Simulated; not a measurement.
# HfSeS: the cost of one run

Computed with an electronic-structure code (plane waves, PAW, unless a step's input says otherwise).

3 further runs of the same task are left out: 3 that didn't finish.

### 1 The structure to begin with

The structure is trigonal, space group P3m1 (No. 156). The conventional cell has a = 3.605 Å, b = 3.605 Å, c = 31.127 Å, α = 90.00°, β = 90.00°, γ = 120.00°. Hf (site symmetry 3m) is surrounded by 3 S at 2.56 Å and 3 Se at 2.70 Å. S (site symmetry 3m) has 3 Hf at 2.56 Å as nearest neighbours. Se (site symmetry 3m) has 3 Hf at 2.70 Å as nearest neighbours.

As a file:

```
CELL_PARAMETERS angstrom
3.60462 0.00000 0.00000
-1.80231 3.12169 0.00000
0.00000 0.00000 31.12699
ATOMIC_POSITIONS crystal
Hf 0.33333 0.66667 0.29148
S 0.66667 0.33333 0.33959
Se 0.66667 0.33333 0.23634
```

The cell was relaxed beforehand with r2SCAN; those runs aren't shown. The cell holds one sheet and vacuum, and is periodic in the plane alone; ε, where given, is a mean over the whole height of the cell, so ε₂ and ε₁ − 1 scale inversely with that height and aren't the sheet's own values. Spin-orbit coupling, which matters for Hf, is in the runs so named alone.

### 2 PBE, anion s p, 6×6×1

input.yaml

```yaml
crystal:
  lattice:
    - [3.6046180484, 0.0, 0.0]
    - [-1.8023090242, 3.1216908008, 0.0]
    - [0.0, 0.0, 31.1269876384]
  atoms:
    - { symbol: Hf, position: [0.3333333333, 0.6666666667, 0.291482152] }
    - { symbol: S, position: [0.6666666667, 0.3333333333, 0.3395893063] }
    - { symbol: Se, position: [0.6666666667, 0.3333333333, 0.2363430282] }
  periodic: [true, true, false]
kpoints:
  mp_grid: { grid: [6, 6, 1] }
  band_path:
    path:
      - [0, 0, 0]
      - [0.5, 0, 0]
      - [0.3333333333333, 0.3333333333333, 0]
      - [0, 0, 0]
    npoints: 10
hamiltonian:
  xc: pbe
scf:
  occupations: { method: fixed }
  n_extra_bands: 6
output:
  forces: false
  stress: false
  eigenvalues: true
  wannier:
    kmesh: [6, 6, 1]
    projections:
      - { species: S, l: s, shell: 3 }
      - { species: S, l: p, shell: 3 }
      - { species: Se, l: s, shell: 4 }
      - { species: Se, l: p, shell: 4 }
    minimise: true
    write_hr: true
    conv_tol: 1.0e-08
    max_iter: 3000
```

Q: Estimate wall time and peak memory on 1 × NVIDIA H100 80GB HBM3 with 2 threads of AMD EPYC 7R13 (Zen 3), shared host.

About 22 s, with a peak of 1.2 GiB on the host.
